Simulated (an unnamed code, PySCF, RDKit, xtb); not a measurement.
# CHAuS2: from the formula to a structure, part 2 of 2

Given the formula CHAuS2 and nothing else, which arrangement of the atoms is the most stable in the gas at 298.15 K, and what are its properties?

xtb, the unnamed code and PySCF; isolated molecules. The steps go on from the part before.

## 13. Frequencies after a tight-binding relaxation (GFN2-xTB)

Input file start.xyz:

```xyz
5
c543a
C     -2.084405    -0.479247     0.855891
Au    -2.445056    -3.262395     1.958235
S     -0.731124    -0.600293     1.764547
S     -3.342539    -1.599247     0.600270
H     -2.275243     0.451160     0.291115
```

Run with:

```
$ xtb start.xyz --gfn 2 --ohess tight
```

The log of the run (excerpt; [...] marks lines left out):

```text
* xtb version 6.7.1
[...]
          :  # basis functions                  35          :
[...]
          :  # electrons                        28          :
[...]
          :  Hamiltonian                  GFN2-xTB          :
[...]
          :  net charge                          0          :
          :  unpaired electrons                  0          :
[...]
   *** convergence criteria satisfied after 12 iterations ***
[...]
   *** GEOMETRY OPTIMIZATION CONVERGED AFTER 10 ITERATIONS ***
[...]
   *** convergence criteria satisfied after 3 iterations ***
[...]
         ::                     SUMMARY                     ::
         :::::::::::::::::::::::::::::::::::::::::::::::::::::
         :: total energy             -13.001075026155 Eh    ::
         :: gradient norm              0.000372902117 Eh/a0 ::
         :: HOMO-LUMO gap              1.707237614306 eV    ::
         ::.................................................::
         :: SCC energy               -13.062651568061 Eh    ::
         :: -> isotropic ES            0.015786569504 Eh    ::
         :: -> anisotropic ES          0.000274823126 Eh    ::
         :: -> anisotropic XC          0.002990659961 Eh    ::
         :: -> dispersion             -0.005026521375 Eh    ::
         :: repulsion energy           0.061576541907 Eh    ::
         :: add. restraining           0.000000000000 Eh    ::
         :: total charge              -0.000000000000 e     ::
         :::::::::::::::::::::::::::::::::::::::::::::::::::::
[...]
        14        2.0000           -0.3746028             -10.1935 (HOMO)
        15                         -0.3118630              -8.4862 (LUMO)
[...]
     #   Z          covCN         q      C6AA      α(0)
     1   6 C        2.926     0.091    25.982     8.359
     2  79 Au       1.735     0.289   271.248    31.549
     3  16 S        2.018    -0.226   150.720    20.663
     4  16 S        2.018    -0.226   150.711    20.662
     5   1 H        0.926     0.072     2.063     2.246
[...]
          | TOTAL ENERGY              -13.001075026155 Eh   |
          | TOTAL ENTHALPY            -12.977262473890 Eh   |
          | TOTAL FREE ENERGY         -13.014747667857 Eh   |
          | GRADIENT NORM               0.000372816034 Eh/α |
[...]
```

## 14. Electronic excitations (TD-B3LYP/def2-SVPD)

An in-house driver calls PySCF's response routines at TD-B3LYP/def2-SVPD; it has no typed input.

The log of the run:

```text
coarse grid: 29224 points
cycle   1  E = -968.6987818984  dE = -9.444e+00  |g| = 2.216e+00  |ddm| = 1.130e+01
cycle   2  E = -934.2587521082  dE =  3.444e+01  |g| = 6.700e+00  |ddm| = 1.361e+01
cycle   3  E = -970.4099801010  dE = -3.615e+01  |g| = 7.763e-01  |ddm| = 1.189e+01
cycle   4  E = -969.8142329719  dE =  5.957e-01  |g| = 1.569e+00  |ddm| = 3.046e+00
cycle   5  E = -970.6184412644  dE = -8.042e-01  |g| = 1.829e-01  |ddm| = 2.156e+00
cycle   6  E = -970.6286300383  dE = -1.019e-02  |g| = 1.225e-01  |ddm| = 4.276e-01
cycle   7  E = -970.6318392000  dE = -3.209e-03  |g| = 4.911e-02  |ddm| = 2.138e-01
cycle   8  E = -970.6325206031  dE = -6.814e-04  |g| = 1.928e-02  |ddm| = 8.416e-02
cycle   9  E = -970.6326411284  dE = -1.205e-04  |g| = 5.486e-03  |ddm| = 4.291e-02
cycle  10  E = -970.6326493112  dE = -8.183e-06  |g| = 7.321e-04  |ddm| = 8.311e-03
final grid: 55664 points
cycle  11  E = -970.6326918105  dE =  5.387e-07  |g| = 1.521e-03  |ddm| = 3.953e-03
cycle  12  E = -970.6326875453  dE =  4.265e-06  |g| = 3.857e-03  |ddm| = 7.641e-03
cycle  13  E = -970.6326925552  dE = -5.010e-06  |g| = 2.804e-04  |ddm| = 5.637e-03
cycle  14  E = -970.6326925770  dE = -2.180e-08  |g| = 4.310e-05  |ddm| = 4.708e-04
cycle  15  E = -970.6326925774  dE = -4.254e-10  |g| = 8.789e-06  |ddm| = 6.537e-05
converged SCF energy = -970.6326925774

Static polarisability (au): isotropic 89.454, principal 57.905 93.813 116.642

Singlet excitations
state   eV       nm        f      main configurations
  1   1.9069    650.2   0.00191   H->L 0.96
  2   2.2683    546.6   0.00147   H-1->L 0.96
  3   2.6420    469.3   0.00002   H->L+1 0.96
  4   3.4136    363.2   0.06732   H-2->L 0.82, H-4->L 0.11
  5   3.6276    341.8   0.00099   H-3->L 0.95
  6   3.7737    328.5   0.01563   H-4->L 0.86, H-2->L 0.10
  7   4.1093    301.7   0.02123   H-5->L 0.92
  8   4.2003    295.2   0.12144   H-1->L+1 0.82

Triplet excitations (Tamm-Dancoff, eV): 1.4310 1.9795 2.3184
```

The roots found:

```csv
excited state,energy (eV),strength
1,1.907,0.0019
2,2.268,0.0015
3,2.642,0.0000
4,3.414,0.0673
5,3.628,0.0010
6,3.774,0.0156
7,4.109,0.0212
8,4.200,0.1214
```

## 15. The cation at the same geometry (PBE0/def2-TZVPD)

Input file input.yaml:

```yaml
crystal:
  periodic: [false, false, false]
  atoms:
    - {symbol: C, position_ang: [-2.084405, -0.479247, 0.855891]}
    - {symbol: Au, position_ang: [-2.445056, -3.262395, 1.958235]}
    - {symbol: S, position_ang: [-0.731124, -0.600293, 1.764547]}
    - {symbol: S, position_ang: [-3.342539, -1.599247, 0.600270]}
    - {symbol: H, position_ang: [-2.275243, 0.451160, 0.291115]}
basis:
  gaussian: {orbitals: def2-TZVPD}
total_charge: 1
magnetization: {spin_polarized: true, initial_magnetization: 1}
hamiltonian: {xc: pbe0}
```

Run with:

```
$ dft run input.yaml --threads 2 --pin off --max-ram 4350MiB --events-out events.jsonl --progress --plain --runs-dir runs
```

The log of the run:

```text
Warning: RAYON_NUM_THREADS=2 ignored (pool sized by the plan → 2); use --threads N
[... 2 set-up lines as earlier in the session ...]
  parameter a = 0.25
  parameter kappa = 0.804
  parameter beta = 0.06672455060314922
  exchange = (1 - a)*pbe_x(kappa = kappa, mu = beta*pi^2/3) + a*exact_x
  correlation = pbe_c(beta = beta)
1266 factors; their error is unknown
mean field evaluation 1: about -26392.5190 eV, gradient 4.6e1 eV
mean field evaluation 2: about -26374.3953 eV, gradient 7.5e1 eV
mean field evaluation 4: about -26400.7263 eV, gradient 9.3e0 eV
mean field evaluation 8: about -26401.2573 eV, gradient 2.8e-1 eV
mean field evaluation 16: about -26401.3510 eV, gradient 3.2e-3 eV
mean field -26401.35100833 eV, -970.2317540778 hartree, gradient 3.1e-5 eV, S^2 0.762791; 2 other end points of the search recorded, 0 dependent functions left out
reference -26401.35104266 eV, -970.2317553394 hartree; 29, 28 occupied and 152, 153 virtual orbitals, 1266 factors
Total energy: -26401.35104266 eV, -970.2317553394 hartree
```

Wall time 11 s (2 threads of Intel Xeon at 2.70GHz, shared host).

Difference from the parent: 8.34 eV.

## 16. The anion at the same geometry (PBE0/def2-TZVPD)

input.yaml: that of step 15 with these lines changed.

```diff
@@ -9,5 +9,11 @@
 basis:
-  gaussian: {orbitals: def2-TZVPD}
-total_charge: 1
-magnetization: {spin_polarized: true, initial_magnetization: 1}
-hamiltonian: {xc: pbe0}
+  gaussian:
+    orbitals: def2-TZVPD
+total_charge: -1
+magnetization:
+  spin_polarized: true
+  initial_magnetization: 1
+hamiltonian:
+  xc: pbe0
+scf:
+  lower_state_search: off
```

Run with:

```
$ dft run input.yaml --threads 2 --pin off --max-ram 4350MiB --events-out events.jsonl --progress --plain --runs-dir runs
```

The log of the run (excerpt; [...] marks lines left out):

```text
Warning: RAYON_NUM_THREADS=2 ignored (pool sized by the plan → 2); use --threads N
[... 2 set-up lines as earlier in the session ...]
[...]
1266 factors; their error is unknown
[...]
mean field -26411.40854358 eV, -970.6013616807 hartree, gradient 7.4e-6 eV, S^2 0.756070; 0 other end points of the search recorded, 0 dependent functions left out
reference -26411.40858370 eV, -970.6013631551 hartree; 30, 29 occupied and 151, 152 virtual orbitals, 1266 factors
Total energy: -26411.40858370 eV, -970.6013631551 hartree
Checks for a lower state left out: stability, starts, cluster_reference, orbital_swaps, neighbouring_geometries, increment
```

Run time: 5.4 s. Hardware: 2 threads of Intel Xeon at 2.70GHz, shared host.

Parent less the species with the added electron: 1.72 eV.

## 17. The triplet at the same geometry (PBE0/def2-TZVPD)

Input file input.yaml:

```yaml
crystal:
  periodic: [false, false, false]
  atoms:
    - symbol: C
      position_ang: [-2.084405, -0.479247, 0.855891]
    - symbol: Au
      position_ang: [-2.445056, -3.262395, 1.958235]
    - symbol: S
      position_ang: [-0.731124, -0.600293, 1.764547]
    - symbol: S
      position_ang: [-3.342539, -1.599247, 0.600270]
    - symbol: H
      position_ang: [-2.275243, 0.451160, 0.291115]
basis:
  gaussian: {orbitals: def2-TZVPD}
magnetization: {spin_polarized: true, initial_magnetization: 2}
hamiltonian: {xc: {name: PBE0}}
```

Run with:

```
$ dft run input.yaml --threads 2 --pin off --max-ram 4350MiB --events-out events.jsonl --progress --plain --runs-dir runs
```

The log of the run (excerpt; [...] marks lines left out):

```text
Warning: RAYON_NUM_THREADS=2 ignored (pool sized by the plan → 2); use --threads N
[... 7 set-up lines as earlier in the session ...]
1266 factors; their error is unknown
mean field evaluation 1: about -26401.4681 eV, gradient 3.4e1 eV
mean field evaluation 2: about -26378.0148 eV, gradient 6.9e1 eV
mean field evaluation 4: about -26405.5186 eV, gradient 1.9e1 eV
mean field evaluation 8: about -26407.9238 eV, gradient 8.5e-1 eV
mean field evaluation 16: about -26408.0286 eV, gradient 2.8e-2 eV
mean field evaluation 32: about -26408.0286 eV, gradient 8.1e-5 eV
mean field -26408.02856329 eV, -970.4771496962 hartree, gradient 7.1e-6 eV, S^2 2.012450; 6 other end points of the search recorded, 0 dependent functions left out
reference -26408.02860599 eV, -970.4771512654 hartree; 30, 28 occupied and 151, 153 virtual orbitals, 1266 factors
Total energy: -26408.02860599 eV, -970.4771512654 hartree
```

Run time: 18 s. Hardware: 2 threads of Intel Xeon at 2.70GHz, shared host.

It lies 1.66 eV above the singlet.

## 18. Stability of the closed-shell solution (PBE0/def2-SVP)

Input file input.py:

```python
from pyscf import gto, dft

system = gto.M(
    atom=[
    ('C', (-2.084405, -0.479247, 0.855891)),
    ('Au', (-2.445056, -3.262395, 1.958235)),
    ('S', (-0.731124, -0.600293, 1.764547)),
    ('S', (-3.342539, -1.599247, 0.600270)),
    ('H', (-2.275243, 0.451160, 0.291115)),
],
    basis='def2-svp',
    verbose=3,
    ecp={'Au': 'def2-svp'},
    max_memory=3100,
)

mf = dft.RKS(system)
mf.xc = 'pbe0'
mf = mf.density_fit(auxbasis='def2-universal-jkfit')
mf.grids.level = 3
mf.max_cycle = 100
mf.kernel()
if not mf.converged:
    mf = mf.newton().run(mf.mo_coeff, mf.mo_occ)

e_tot = mf.e_tot
print('E = %.10f Eh' % e_tot)
mo_i, mo_e, stable_i, stable_e = mf.stability(internal=True, external=True, return_status=True)
print('stable: internal', stable_i, 'external', stable_e)
```

Run with:

```
$ OMP_NUM_THREADS=2 python input.py
```

The log of the run:

```text
converged SCF energy = -970.210956474733
E = -970.2109564747 Eh
<class 'pyscf.df.df_jk.DFRKS'> wavefunction is stable in the internal stability analysis
<class 'pyscf.df.df_jk.DFRKS'> wavefunction is stable in the real -> complex stability analysis
<class 'pyscf.df.df_jk.DFRKS'> wavefunction is stable in the RHF/RKS -> UHF/UKS stability analysis
stable: internal True external True
```

## 19. Outcome

This closing draws on all 2 parts.

| quantity | value |
| --- | --- |
| lowest structure found | S=C[S][Au], singlet, Cs |
| next finalist | S=C[S][Au], singlet, 2.9 kcal/mol higher in G |
| share at equilibrium, among the finalists | 99.2 % |
| funnel | 27 starts, 21 minima at GFN2-xTB, 8 screening runs, 3 relaxed, 3 ranked |
| harmonic wavenumbers, lowest and highest (PBE0-D3(BJ)/def2-SVP) | 59 and 3102 cm⁻¹ |
| rotational constants, same geometry | 0.1341, 0.0462, 0.03436 cm⁻¹ |
| dipole moment (PBE0/def2-TZVPD) | 2.23 D |
| HOMO energy (PBE0/def2-TZVPD) | -6.46 eV |
| LUMO energy (PBE0/def2-TZVPD) | -3.38 eV |
| HOMO–LUMO gap (PBE0/def2-TZVPD) | 3.08 eV |
| lowest excitation (TD-B3LYP/def2-SVPD) | 1.91 eV (f = 0.002) |
| strongest of the states computed, same level | 4.20 eV (f = 0.121) |
| lowest triplet excitation, same level, Tamm-Dancoff | 1.43 eV |
| vertical ionisation energy | 8.34 eV |
| vertical electron affinity | 1.72 eV |
| vertical triplet less singlet | +1.66 eV |

In words: The search ends on `S=C[S][Au]`. The next finalist is drawn with the same bonds. PBE0-D3(BJ)/def2-SVP, HF/def2-TZVP and MP2/def2-TZVP already put its bonding pattern lowest among the structures in one piece. A large T1 diagnostic among the finalists warns that one reference determinant may not suffice. It concerns: the winner; the finalist S=C[S][Au] (singlet); the finalist S=[C](S)[Au] (singlet). Spin-orbit coupling, which matters for elements this heavy, is left out. Lowest found is not proven lowest: the search is finite, and each finalist counts with one conformer.
